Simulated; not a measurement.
# ScF3: one candidate of a structure search, part 2 of 3

Where does this trial cell of ScF3 go when cell and atoms are let free?

DFT PBE, scalar-relativistic, plane waves, PAW. Earlier steps stand in the parts before.

## Step 4: Coarse relaxation

File input.yaml:

```yaml
crystal:
  lattice:
    - [-2.18095514, 2.26226886, 2.5999031]
    - [2.18095514, -2.26226886, 2.5999031]
    - [2.18095514, 2.26226886, -2.5999031]
  atoms:
    - { symbol: Sc, position: [0.0, 0.0, 0.0] }
    - { symbol: F, position: [0.5, 0.5, 0.0] }
    - { symbol: F, position: [0.0, 0.34491675, 0.34491675] }
    - { symbol: F, position: [0.0, 0.65508325, 0.65508325] }
basis:
  ecutwfc: 420
kpoints:
  mp_grid: { grid: [6, 6, 6] }
hamiltonian:
  xc: pbe
scf:
  occupations: { method: gaussian, width: 0.1 }
  lower_state_search: "off"
output:
  forces: true
  stress: true
  eigenvalues: true
relax:
  adjacent_minimum: "off"
  f_tol: 0.04
  max_steps: 70
  cell: { stress_tol: 0.4 }
```

Started as:

```
dft run input.yaml --threads 1 --pin off --max-ram 2560MiB --backend cpu --events-out ev --progress --plain --runs-dir out
```

Log:

```text
Warning: RAYON_NUM_THREADS=1 ignored (pool sized by the plan → 1); use --threads N
Engine: dft, x86_64-unknown-linux-gnu
Pseudopotentials: kind: paw
Pseudopotential: Sc, paw, valence charge 11, recommended cutoff 420 eV (normal), Sc.paw
Pseudopotential: F, paw, valence charge 7, recommended cutoff 420 eV (normal), F.paw
Functional definition: PBE
  parameter kappa = 0.804
  parameter beta = 0.06672455060314922
  exchange = pbe_x(kappa = kappa, mu = beta*pi^2/3)
  correlation = pbe_c(beta = beta)
Crystal: 4 atoms, lattice volume = 51.311 Å³
Basis set: ecut = 420 eV, 1013 PW (Γ), exchange–correlation on 60×60×60 points (8 copies of the dense FFT grid, shifted against one another)
Bands: 20, of which v1, the nominal top of the filled ones, is band 16 counted from 1 (15 counted from 0)
Symmetry: 8 space group operations
Space group: Immm (ITA 71), of the structure as read, at distance tolerance 3.7e-5 Å
k-points: 46 of 216
Non-local potential: Sc, projectors of the file, l = 0: 3, l = 1: 2, l = 2: 3, l = 3: 1
Non-local potential: F, projectors of the file, l = 0: 2, l = 1: 2, l = 2: 1
PAW form: soft (Blöchl's): semilocal exchange-correlation on the pseudo side does not see the compensation charge
PAW one-centre angular grid: Sc, 590 points (default); XC on 64 Gauss nodes
PAW one-centre angular grid: F, 110 points (default); XC on 64 Gauss nodes
Initial density: superposition of atomic densities (neutral atoms: chi_scale 0, normalization atom), corrected by the library's trained network
Initial wavefunctions: pseudopotential atomic-orbital guess
Functional: x = pbe(κ = 0.804, μ = 0.2195149727645171), c = pbe(β = 0.06672455060314922)
SCF iter   1: F=—  HF=-4549.838688 eV  |F-HF|=—  |Δ(HF+E_count)|=         —  Δρ=4.19e-2  dr2=7.41e-1  ethr=1.77e-3  ⟨swp⟩=4.6  Hψ=3770  notcnv=0
preconditioner: auto → LDOS  [metal: Δε(μ)=0.085 eV  Ē_g=12.673 eV  σ=0.100 eV  W_gap=0.45  n_scr=14 (ndim 8)  ℏωp=24.1 eV  f_vac=0.066  D(μ)=1.16/eV (n_scr^D=12)  β→1.0]
SCF iter   2: F=—  HF=-4549.765615 eV  |F-HF|=—  |Δ(HF+E_count)|=   7.31e-2  Δρ=3.86e-2  dr2=6.14e-1  ethr=1.77e-3  ⟨swp⟩=2.1  Hψ=2066  notcnv=0  defer=4
SCF iter   3: F=—  HF=-4549.699000 eV  |F-HF|=—  |Δ(HF+E_count)|=   6.66e-2  Δρ=2.49e-3  dr2=3.07e-3  ethr=1.77e-3  ⟨swp⟩=2.3  Hψ=1536  notcnv=0  defer=4
SCF iter   4: F=—  HF=-4549.700170 eV  |F-HF|=—  |Δ(HF+E_count)|=   1.17e-3  Δρ=6.02e-4  dr2=1.24e-4  ethr=9.60e-6  ⟨swp⟩=2.4  Hψ=1803  notcnv=0  defer=1
SCF iter   5: F=—  HF=-4549.700299 eV  |F-HF|=—  |Δ(HF+E_count)|=   1.29e-4  Δρ=1.35e-4  dr2=8.29e-6  ethr=3.88e-7  ⟨swp⟩=2.0  Hψ=1310  notcnv=0  defer=1
SCF iter   6: F=—  HF=-4549.700311 eV  |F-HF|=—  |Δ(HF+E_count)|=   1.19e-5  Δρ=7.59e-5  dr2=2.19e-6  ethr=2.59e-8  ⟨swp⟩=2.0  Hψ=1450  notcnv=0  defer=1
SCF iter   7: F=—  HF=-4549.700311 eV  |F-HF|=—  |Δ(HF+E_count)|=   4.34e-8  Δρ=2.37e-5  dr2=1.89e-7  ethr=6.83e-9  ⟨swp⟩=2.0  Hψ=1391  notcnv=0  defer=1
SCF iter   8: F=-4549.700311 eV  HF=-4549.700311 eV  |F-HF|=6.68e-10  |Δ(HF+E_count)|=   4.99e-8  Δρ=6.88e-6  dr2=1.38e-8  ethr=3.13e-10  ⟨swp⟩=5.1  Hψ=3260  notcnv=0
SCF 1 converged in 8 iterations: F = -4549.700311 eV  dr2 = 1.38e-8
relax step   1: F+E_penalty+E_count = -4549.70031115 eV  Δ(F+E_penalty+E_count) = +0.000e0 eV  max|allowed force component| = 4.925e0 eV/Å  Δτ_max = 0.0000 Å  P = +105.086 GPa  Ω = 51.311 Å³  (8 SCF iters, dr2 threshold 1.00e-7 eV, accepted)
Crystal: 4 atoms, lattice volume = 53.866 Å³
Basis set: ecut = 420 eV, 1045 PW (Γ), exchange–correlation on 60×60×60 points (8 copies of the dense FFT grid, shifted against one another)
Initial density: handed on by an earlier stage of this run
Initial wavefunctions: those handed on with the density
SCF iter   1: F=—  HF=-4554.457548 eV  |F-HF|=—  |Δ(HF+E_count)|=         —  Δρ=5.25e-2  dr2=1.38e0  ethr=3.10e-3  ⟨swp⟩=6.4  Hψ=4149  notcnv=0
preconditioner: auto → LDOS  [insulator: Δε(μ)=0.338 eV  Ē_g=11.954 eV  σ=0.100 eV  W_gap=0.58  n_scr=14 (ndim 8)  ℏωp=23.6 eV  f_vac=0.097  D(μ)=2.10/eV (n_scr^D=14)  ε∞_Penn≈4.9  β→1.0]
SCF iter   2: F=—  HF=-4554.064261 eV  |F-HF|=—  |Δ(HF+E_count)|=   3.93e-1  Δρ=3.17e-2  dr2=2.98e-1  ethr=3.10e-3  ⟨swp⟩=2.2  Hψ=1546  notcnv=0
SCF iter   3: F=—  HF=-4554.144242 eV  |F-HF|=—  |Δ(HF+E_count)|=   8.00e-2  Δρ=1.32e-2  dr2=5.14e-2  ethr=9.32e-4  ⟨swp⟩=2.3  Hψ=1583  notcnv=0
SCF iter   4: F=—  HF=-4554.150737 eV  |F-HF|=—  |Δ(HF+E_count)|=   6.50e-3  Δρ=2.46e-3  dr2=2.37e-3  ethr=1.61e-4  ⟨swp⟩=2.1  Hψ=1863  notcnv=0
SCF iter   5: F=—  HF=-4554.149943 eV  |F-HF|=—  |Δ(HF+E_count)|=   7.94e-4  Δρ=5.95e-4  dr2=1.32e-4  ethr=7.41e-6  ⟨swp⟩=2.0  Hψ=1685  notcnv=0
SCF iter   6: F=—  HF=-4554.149935 eV  |F-HF|=—  |Δ(HF+E_count)|=   8.70e-6  Δρ=2.98e-4  dr2=2.88e-5  ethr=4.12e-7  ⟨swp⟩=2.0  Hψ=1380  notcnv=0
SCF iter   7: F=—  HF=-4554.149930 eV  |F-HF|=—  |Δ(HF+E_count)|=   4.61e-6  Δρ=5.17e-5  dr2=1.05e-6  ethr=9.00e-8  ⟨swp⟩=2.0  Hψ=1340  notcnv=0
SCF iter   8: F=-4554.149930 eV  HF=-4554.149930 eV  |F-HF|=1.39e-7  |Δ(HF+E_count)|=   3.52e-7  Δρ=2.25e-5  dr2=2.12e-7  ethr=1.25e-9  ⟨swp⟩=5.7  Hψ=3868  notcnv=0
the search or the solves at the SCF's close seem to have found levels that the self-consistency loop had missed (the run counts 1). By its estimate they hold under 1e-12 electrons; where the run keeps them, the occupations were computed again with them
SCF 2 converged in 8 iterations: F = -4554.149930 eV  dr2 = 2.12e-7
relax step   2: F+E_penalty+E_count = -4554.14993017 eV  Δ(F+E_penalty+E_count) = -4.450e0 eV  max|allowed force component| = 2.854e0 eV/Å  Δτ_max = 0.0240 Å  P = +78.824 GPa  Ω = 53.866 Å³  energy of the carried Pulay correction = -9.811e-3 eV  (8 SCF iters, dr2 threshold 4.00e-7 eV, accepted)
Crystal: 4 atoms, lattice volume = 56.308 Å³
Basis set: ecut = 420 eV, 1073 PW (Γ), exchange–correlation on 60×60×60 points (8 copies of the dense FFT grid, shifted against one another)
iter 1 solved again at ethr=1.81e-3 eV; its pass at ethr=3.10e-3 eV (dr2=5.79e-1 eV) is discarded
SCF iter   1: F=—  HF=-4557.666892 eV  |F-HF|=—  |Δ(HF+E_count)|=         —  Δρ=3.17e-2  dr2=5.82e-1  ethr=1.81e-3  ⟨swp⟩=1.0  Hψ=5365  notcnv=0
preconditioner: auto → none  [insulator: Δε(μ)=0.532 eV  Ē_g=15.491 eV  σ=0.100 eV  W_gap=0.97  n_scr=14 (ndim 8)  ℏωp=26.2 eV  f_vac=0.177  D(μ)=0.30/eV (n_scr^D=0)  ε∞_Penn≈3.9]
SCF iter   2: F=—  HF=-4557.673746 eV  |F-HF|=—  |Δ(HF+E_count)|=   6.85e-3  Δρ=4.72e-2  dr2=9.79e-1  ethr=1.81e-3  ⟨swp⟩=3.7  Hψ=1842  notcnv=0
preconditioner: auto → LDOS  [metal: Δε(μ)=0.047 eV  Ē_g=12.044 eV  σ=0.100 eV  W_gap=0.26  n_scr=14 (ndim 8)  ℏωp=24.2 eV  f_vac=0.203  D(μ)=2.55/eV (n_scr^D=18)  β→1.0]
SCF iter   3: F=—  HF=-4557.516203 eV  |F-HF|=—  |Δ(HF+E_count)|=   1.58e-1  Δρ=6.57e-3  dr2=1.48e-2  ethr=1.81e-3  ⟨swp⟩=2.5  Hψ=1845  notcnv=0
SCF iter   4: F=—  HF=-4557.516287 eV  |F-HF|=—  |Δ(HF+E_count)|=   8.31e-5  Δρ=1.70e-3  dr2=1.21e-3  ethr=4.61e-5  ⟨swp⟩=2.6  Hψ=1587  notcnv=0
SCF iter   5: F=—  HF=-4557.516773 eV  |F-HF|=—  |Δ(HF+E_count)|=   4.86e-4  Δρ=7.51e-4  dr2=2.67e-4  ethr=3.77e-6  ⟨swp⟩=2.4  Hψ=1394  notcnv=0
SCF iter   6: F=—  HF=-4557.516911 eV  |F-HF|=—  |Δ(HF+E_count)|=   1.38e-4  Δρ=5.30e-4  dr2=1.46e-4  ethr=8.35e-7  ⟨swp⟩=2.0  Hψ=1340  notcnv=0
SCF iter   7: F=—  HF=-4557.516978 eV  |F-HF|=—  |Δ(HF+E_count)|=   6.67e-5  Δρ=2.07e-4  dr2=2.16e-5  ethr=4.57e-7  ⟨swp⟩=2.0  Hψ=1235  notcnv=0
SCF iter   8: F=-4557.516984 eV  HF=-4557.516984 eV  |F-HF|=3.53e-7  |Δ(HF+E_count)|=   6.06e-6  Δρ=2.31e-5  dr2=2.75e-7  ethr=1.25e-9  ⟨swp⟩=4.9  Hψ=4612  notcnv=0
the search or the solves at the SCF's close seem to have found levels that the self-consistency loop had missed (the run counts 2). By its estimate they hold under 1e-12 electrons; where the run keeps them, the occupations were computed again with them
SCF 3 converged in 8 iterations: F = -4557.516984 eV  dr2 = 2.75e-7
relax step   3: F+E_penalty+E_count = -4557.51698430 eV  Δ(F+E_penalty+E_count) = -3.367e0 eV  max|allowed force component| = 1.875e0 eV/Å  Δτ_max = 0.0216 Å  P = +57.228 GPa  Ω = 56.308 Å³  energy of the carried Pulay correction = -1.875e-2 eV  (8 SCF iters, dr2 threshold 4.00e-7 eV, accepted)
[... from here on, the SCF cycles and remarks between the steps are left out ...]
relax step   4: F+E_penalty+E_count = -4559.97626930 eV  Δ(F+E_penalty+E_count) = -2.459e0 eV  max|allowed force component| = 4.326e-1 eV/Å  Δτ_max = 0.0214 Å  P = +36.733 GPa  Ω = 58.566 Å³  energy of the carried Pulay correction = -2.667e-2 eV  (7 SCF iters, dr2 threshold 4.00e-7 eV, accepted)
relax step   5: F+E_penalty+E_count = -4561.67655831 eV  Δ(F+E_penalty+E_count) = -1.700e0 eV  max|allowed force component| = 1.831e-1 eV/Å  Δτ_max = 0.0154 Å  P = +19.129 GPa  Ω = 60.225 Å³  energy of the carried Pulay correction = -3.228e-2 eV  (8 SCF iters, dr2 threshold 4.00e-7 eV, accepted)
relax step   6: F+E_penalty+E_count = -4562.98469942 eV  Δ(F+E_penalty+E_count) = -1.308e0 eV  max|allowed force component| = 1.957e-1 eV/Å  Δτ_max = 0.0141 Å  P = +6.154 GPa  Ω = 60.149 Å³  energy of the carried Pulay correction = -3.203e-2 eV  (7 SCF iters, dr2 threshold 4.00e-7 eV, accepted)
relax step   7: F+E_penalty+E_count = -4563.74145149 eV  Δ(F+E_penalty+E_count) = -7.568e-1 eV  max|allowed force component| = 9.611e-2 eV/Å  Δτ_max = 0.0098 Å  P = +0.343 GPa  Ω = 58.692 Å³  energy of the carried Pulay correction = -2.710e-2 eV  (7 SCF iters, dr2 threshold 4.00e-7 eV, accepted)
relax step   8: F+E_penalty+E_count = -4564.23569347 eV  Δ(F+E_penalty+E_count) = -4.942e-1 eV  max|allowed force component| = 7.980e-2 eV/Å  Δτ_max = 0.0057 Å  P = +0.322 GPa  Ω = 55.890 Å³  energy of the carried Pulay correction = -1.725e-2 eV  (7 SCF iters, dr2 threshold 4.00e-7 eV, accepted)
relax step   9: F+E_penalty+E_count = -4564.45059042 eV  Δ(F+E_penalty+E_count) = -2.149e-1 eV  max|allowed force component| = 1.236e-1 eV/Å  Δτ_max = 0.0029 Å  P = +2.229 GPa  Ω = 53.273 Å³  energy of the carried Pulay correction = -7.575e-3 eV  (7 SCF iters, dr2 threshold 4.00e-7 eV, accepted)
relax step  10: F+E_penalty+E_count = -4564.45535677 eV  Δ(F+E_penalty+E_count) = -4.766e-3 eV  max|allowed force component| = 1.593e-2 eV/Å  Δτ_max = 0.0025 Å  P = -0.393 GPa  Ω = 53.368 Å³  energy of the carried Pulay correction = -7.935e-3 eV  (5 SCF iters, dr2 threshold 4.00e-7 eV, accepted)
relax step  11: F+E_penalty+E_count = -4564.45568700 eV  Δ(F+E_penalty+E_count) = -3.302e-4 eV  max|allowed force component| = 2.703e-3 eV/Å  Δτ_max = 0.0012 Å  P = -0.004 GPa  Ω = 53.424 Å³  energy of the carried Pulay correction = -8.148e-3 eV  (4 SCF iters, dr2 threshold 4.00e-7 eV, accepted)
relax step  12: F+E_penalty+E_count = -4565.47822197 eV  Δ(F+E_penalty+E_count) = -1.023e0 eV  max|allowed force component| = 1.856e-1 eV/Å  Δτ_max = 0.0000 Å  P = +16.592 GPa  Ω = 53.424 Å³  stress off target by 4.04e1 GPa  SCF on the basis re-selected at this cell (its energy is not comparable with the rows above)  (8 SCF iters)
relax step  13: F+E_penalty+E_count = -4565.90052548 eV  Δ(F+E_penalty+E_count) = -4.223e-1 eV  max|allowed force component| = 1.102e-1 eV/Å  Δτ_max = 0.0253 Å  P = +9.595 GPa  Ω = 56.248 Å³  energy of the carried Pulay correction = -1.466e-2 eV  (7 SCF iters, dr2 threshold 4.00e-7 eV, accepted)
relax step  14: F+E_penalty+E_count = -4566.10770552 eV  Δ(F+E_penalty+E_count) = -2.072e-1 eV  max|allowed force component| = 3.751e-3 eV/Å  Δτ_max = 0.0321 Å  P = +4.934 GPa  Ω = 58.973 Å³  energy of the carried Pulay correction = -3.618e-2 eV  (7 SCF iters, dr2 threshold 4.00e-7 eV, accepted)
relax step  15: F+E_penalty+E_count = -4566.13537818 eV  Δ(F+E_penalty+E_count) = -2.767e-2 eV  max|allowed force component| = 7.495e-2 eV/Å  Δτ_max = 0.0335 Å  P = -0.972 GPa  Ω = 63.744 Å³  energy of the carried Pulay correction = -7.804e-2 eV  (7 SCF iters, dr2 threshold 4.00e-7 eV, accepted)
relax step  16: F+E_penalty+E_count = -4566.15700911 eV  Δ(F+E_penalty+E_count) = -2.163e-2 eV  max|allowed force component| = 5.462e-2 eV/Å  Δτ_max = 0.0000 Å  P = -0.106 GPa  Ω = 62.521 Å³  energy of the carried Pulay correction = -6.772e-2 eV  (6 SCF iters, dr2 threshold 4.00e-7 eV, accepted)
relax step  17: F+E_penalty+E_count = -4566.15983423 eV  Δ(F+E_penalty+E_count) = -2.825e-3 eV  max|allowed force component| = 5.234e-3 eV/Å  Δτ_max = 0.0055 Å  P = -0.026 GPa  Ω = 62.367 Å³  energy of the carried Pulay correction = -6.638e-2 eV  (5 SCF iters, dr2 threshold 4.00e-7 eV, accepted)
relax step  18: F+E_penalty+E_count = -4566.29855093 eV  Δ(F+E_penalty+E_count) = -1.387e-1 eV  max|allowed force component| = 1.124e-2 eV/Å  Δτ_max = 0.0000 Å  P = +2.492 GPa  Ω = 62.367 Å³  stress off target by 5.08e0 GPa  SCF on the basis re-selected at this cell (its energy is not comparable with the rows above)  (7 SCF iters)
relax step  19: F+E_penalty+E_count = -4566.32561682 eV  Δ(F+E_penalty+E_count) = -2.707e-2 eV  max|allowed force component| = 3.257e-2 eV/Å  Δτ_max = 0.0236 Å  P = +1.170 GPa  Ω = 64.300 Å³  energy of the carried Pulay correction = -7.771e-3 eV  (7 SCF iters, dr2 threshold 4.00e-7 eV, accepted)
relax step  20: F+E_penalty+E_count = -4566.32656616 eV  Δ(F+E_penalty+E_count) = -9.493e-4 eV  max|allowed force component| = 4.669e-2 eV/Å  Δτ_max = 0.0180 Å  P = +0.223 GPa  Ω = 66.393 Å³  energy of the carried Pulay correction = -1.888e-2 eV  (6 SCF iters, dr2 threshold 4.00e-7 eV, accepted)
relax step  21: F+E_penalty+E_count = -4566.32305872 eV  Δ(F+E_penalty+E_count) = +3.507e-3 eV  max|allowed force component| = 2.236e-2 eV/Å  Δτ_max = 0.0064 Å  P = +0.146 GPa  Ω = 67.136 Å³  energy of the carried Pulay correction = -2.361e-2 eV  (5 SCF iters, dr2 threshold 1.36e-7 eV, accepted)
relax step  22: F+E_penalty+E_count = -4566.35170284 eV  Δ(F+E_penalty+E_count) = -2.864e-2 eV  max|allowed force component| = 2.428e-2 eV/Å  Δτ_max = 0.0000 Å  P = +0.398 GPa  Ω = 67.136 Å³  stress off target by 8.05e-1 GPa  SCF on the basis re-selected at this cell (its energy is not comparable with the rows above)  (7 SCF iters)
relax step  23: F+E_penalty+E_count = -4566.34938599 eV  Δ(F+E_penalty+E_count) = +2.317e-3 eV  max|allowed force component| = 6.987e-3 eV/Å  Δτ_max = 0.0086 Å  P = +0.011 GPa  Ω = 68.363 Å³  energy of the carried Pulay correction = -4.309e-3 eV  (6 SCF iters, dr2 threshold 4.00e-7 eV, accepted)
iter 1 solved again at ethr=1.48e-7 eV; its pass at ethr=3.10e-3 eV (dr2=4.74e-5 eV) is discarded
SCF iter   1: F=—  HF=-4566.353819 eV  |F-HF|=—  |Δ(HF+E_count)|=         —  Δρ=2.05e-4  dr2=4.28e-6  ethr=1.48e-7  ⟨swp⟩=2.5  Hψ=6168  notcnv=0
preconditioner: auto → none  [insulator: Δε(μ)=4.597 eV  Ē_g=15.675 eV  σ=0.100 eV  W_gap=1.00  n_scr=14 (ndim 8)  ℏωp=24.6 eV  f_vac=0.236  D(μ)=0.00/eV (n_scr^D=0)  ε∞_Penn≈3.5]
SCF iter   2: F=—  HF=-4566.353868 eV  |F-HF|=—  |Δ(HF+E_count)|=   4.89e-5  Δρ=9.04e-5  dr2=2.12e-6  ethr=1.34e-8  ⟨swp⟩=2.0  Hψ=1472  notcnv=0
SCF iter   3: F=—  HF=-4566.353884 eV  |F-HF|=—  |Δ(HF+E_count)|=   1.62e-5  Δρ=5.86e-5  dr2=7.59e-7  ethr=6.62e-9  ⟨swp⟩=2.0  Hψ=1449  notcnv=0
SCF iter   4: F=—  HF=-4566.353889 eV  |F-HF|=—  |Δ(HF+E_count)|=   4.93e-6  Δρ=9.35e-6  dr2=2.02e-8  ethr=2.37e-9  ⟨swp⟩=2.0  Hψ=1426  notcnv=0
SCF iter   5: F=—  HF=-4566.353889 eV  |F-HF|=—  |Δ(HF+E_count)|=   1.66e-7  Δρ=3.69e-6  dr2=4.49e-9  ethr=6.32e-11  ⟨swp⟩=2.0  Hψ=1472  notcnv=0
SCF iter   6: F=-4566.353889 eV  HF=-4566.353889 eV  |F-HF|=1.92e-9  |Δ(HF+E_count)|=   1.02e-8  Δρ=1.18e-6  dr2=2.89e-10  ethr=8.00e-12  ⟨swp⟩=4.0  Hψ=2975  notcnv=0
SCF 24 converged in 6 iterations: F = -4566.353889 eV  dr2 = 2.89e-10
relax step  24: F+E_penalty+E_count = -4566.35388917 eV  Δ(F+E_penalty+E_count) = -4.503e-3 eV  max|allowed force component| = 6.971e-3 eV/Å  Δτ_max = 0.0000 Å  P = +0.052 GPa  Ω = 68.363 Å³  stress off target by 1.35e-1 GPa  SCF on the basis re-selected at this cell (its energy is not comparable with the rows above)  (6 SCF iters)
basis re-selected at this cell: Δ(F+E_penalty+E_count) = -4.503e-3 eV, ΔP = +0.041 GPa vs the last step (what re-selecting the basis moved, of the pressure what is left beyond the Pulay correction that the steps carried, after the strain that the cell walked since its last selection, with what the two solves' SCF thresholds leave and, on support functions, any second-order correction that the steps lacked; it is no measure of the basis error at this ecutwfc). This SCF's stress stands 1.35e-1 GPa from its target on what of the cell is left free (relax.cell.stress_tol is 4.00e-1 GPa) and its largest allowed force component is 6.97e-3 eV/Å (relax.f_tol is 4.00e-2 eV/Å): within both
SCF converged after 6 iterations
Free energy (F): -4566.353889 eV
Harris-Foulkes:  -4566.353889 eV  (|F-HF|=1.92e-9)
Internal energy: -4566.353889 eV  (E = F + TS)
E sigma→0 (E₀):  -4566.353889 eV
Fermi energy:    2.427537 eV
--- Per-component energies (eV) ---
  E_band       = -385.389665
  E_kinetic    = 879.774982
  E_local      = -3187.345938  (includes V_loc(G=0)·N_el)
  E_nonlocal   = 297.632094
  E_hartree    = 1186.099026
  E_xc         = -344.303719
  E_vxc        = -436.547288  (∫ρ·V_xc dr)
  E_paw        = -1555.070112  (= ΣΔE_a)
  E_vpaw       = -311.107441  (= ΣTr[D̂ρ^β])
  E_aug_tail   = 0.006192  (compensation charges beyond the density's cutoff)
  E_ewald      = -1843.146413
  E_smearing   = -0.000000  (= −TS)
  E_closure    = 0.000000  (closes the sum)
  Σ components = -4566.353889   (vs F -4566.353889, Δ=0.00e0)
--- Forces (eV/Å), atoms counted from 1 ---
  atom   1  Sc     0.00000000     0.00000000    -0.00000000
  atom   2  F      0.00000000     0.00000000     0.00000000
  atom   3  F     -0.00697112    -0.00000000    -0.00000000
  atom   4  F      0.00697112     0.00000000     0.00000000
  max |Σ_I F_I| component: 8.67e-19 eV/Å
--- Stress (GPa, compression-positive) ---
        0.001093      -0.000000      -0.000000
       -0.000000       0.135469       0.000000
       -0.000000       0.000000       0.020238
  P = ⅓ Tr σ = 0.0523 GPa (0.523 kbar)
--- Band table (eV; the first three rows and the last of 46) ---
  k-point 0: bands = ["-46.9589", "-25.7635", "-25.7207", "-25.6053", "-20.7036", "-19.2357", "-18.3920", "-2.1031", "-1.8278", "-1.7507", "-1.6336", "-1.1702", "-0.7863", "-0.0396", "0.0802", "0.0842", "4.7252", "5.1777", "6.3099", "6.4065"]
  k-point 1: bands = ["-46.9589", "-25.7664", "-25.7211", "-25.6055", "-20.6996", "-19.2139", "-18.4161", "-2.1128", "-1.9446", "-1.6918", "-1.5753", "-0.9876", "-0.7520", "-0.0857", "-0.0593", "0.0068", "4.9244", "5.1947", "6.2587", "6.3813"]
  k-point 2: bands = ["-46.9588", "-25.7727", "-25.7217", "-25.6059", "-20.6922", "-19.1628", "-18.4712", "-2.1306", "-1.9403", "-1.7388", "-1.4075", "-0.8197", "-0.6851", "-0.3106", "-0.1508", "-0.0973", "5.2230", "5.2834", "6.1561", "6.3352"]
  k-point 45: bands = ["-46.9584", "-25.7843", "-25.7238", "-25.6070", "-20.6851", "-19.1345", "-18.4812", "-2.1974", "-2.1317", "-1.9471", "-1.6159", "-0.3626", "-0.3526", "-0.3190", "-0.2341", "0.1032", "4.9918", "5.3025", "6.0260", "6.2592"]
--- Relaxed structure (20 steps of the walk, 20 accepted, 4 SCFs on fresh bases) ---
  F+E_penalty+E_count = -4566.35388917 eV   max|allowed force component| = 6.971e-3 eV/Å   (the final SCF, on the basis selected at the relaxed cell)
  cell:  # Å, volume = 68.3626 Å³
    - [-3.3730673238181246, 2.54548306919828, 1.990504154862713]
    - [3.3730673238181246, -2.54548306919828, 1.990504154862713]
    - [3.3730673238181246, 2.54548306919828, -1.990504154862713]
  atoms:
    - { symbol: Sc, position: [-4.1969820785623364e-35, -9.854131315584575e-35, -5.657149237022238e-35] }
    - { symbol: F, position: [0.5, 0.5, 2.9167210088968907e-34] }
    - { symbol: F, position: [6.580250470835125e-35, 0.28314240825242454, 0.28314240825242454] }
    - { symbol: F, position: [7.601997575996883e-36, 0.7168575917475755, 0.7168575917475755] }
```

It took 57 s on 1 thread of AMD EPYC 7R43 (Zen 3), shared host; peak memory 0.43 GiB.

Relaxation path:

```csv
step,E - E(step 1) (eV/cell),largest force component (eV/Å),pressure (GPa),volume (Å³)
1,0.0000,4.9250,105.09,51.31
2,-4.4496,2.8538,78.82,53.87
3,-7.8167,1.8751,57.23,56.31
4,-10.2760,0.4326,36.73,58.57
5,-11.9762,0.1831,19.13,60.23
6,-13.2844,0.1957,6.15,60.15
7,-14.0411,0.0961,0.34,58.69
8,-14.5354,0.0798,0.32,55.89
9,-14.7503,0.1236,2.23,53.27
10,-14.7550,0.0159,-0.39,53.37
11,-14.7554,0.0027,0.00,53.42
12,-15.7779,0.1856,16.59,53.42
13,-16.2002,0.1102,9.60,56.25
14,-16.4074,0.0038,4.93,58.97
15,-16.4351,0.0750,-0.97,63.74
16,-16.4567,0.0546,-0.11,62.52
17,-16.4595,0.0052,-0.03,62.37
18,-16.5982,0.0112,2.49,62.37
19,-16.6253,0.0326,1.17,64.30
20,-16.6263,0.0467,0.22,66.39
21,-16.6227,0.0224,0.15,67.14
22,-16.6514,0.0243,0.40,67.14
23,-16.6491,0.0070,0.01,68.36
24,-16.6536,0.0070,0.05,68.36
```

Step 1 is the start. Steps 12, 18, 22, 24 each repeat the geometry before them on a plane-wave basis chosen anew, so the energy can jump there without any move. The walk judges its steps with a correction for the finite basis (Pulay term) that this column leaves out, so accepted steps can climb here and lower ones be refused.

Lengths and angles in the start's conventional setting:

|  | before | after | change |
| --- | --- | --- | --- |
| a (Å) | 4.362 | 6.746 | +54.7 % |
| b (Å) | 4.525 | 5.091 | +12.5 % |
| c (Å) | 5.200 | 3.981 | -23.4 % |
| volume (Å³/atom) | 12.83 | 17.09 | +33.2 % |
| shortest distance (Å) | 1.353 | 1.910 | +41.2 % |
| space group (0.01 Å) | Immm | Immm | same |

The end holds layers, chains or molecules that no bond joins, and this functional has no dispersion term, so the space between them comes out too large.

Forces and stress were held to the start's 8 operations: a distortion of lower symmetry was not tested.

[end of part 2 of 3]
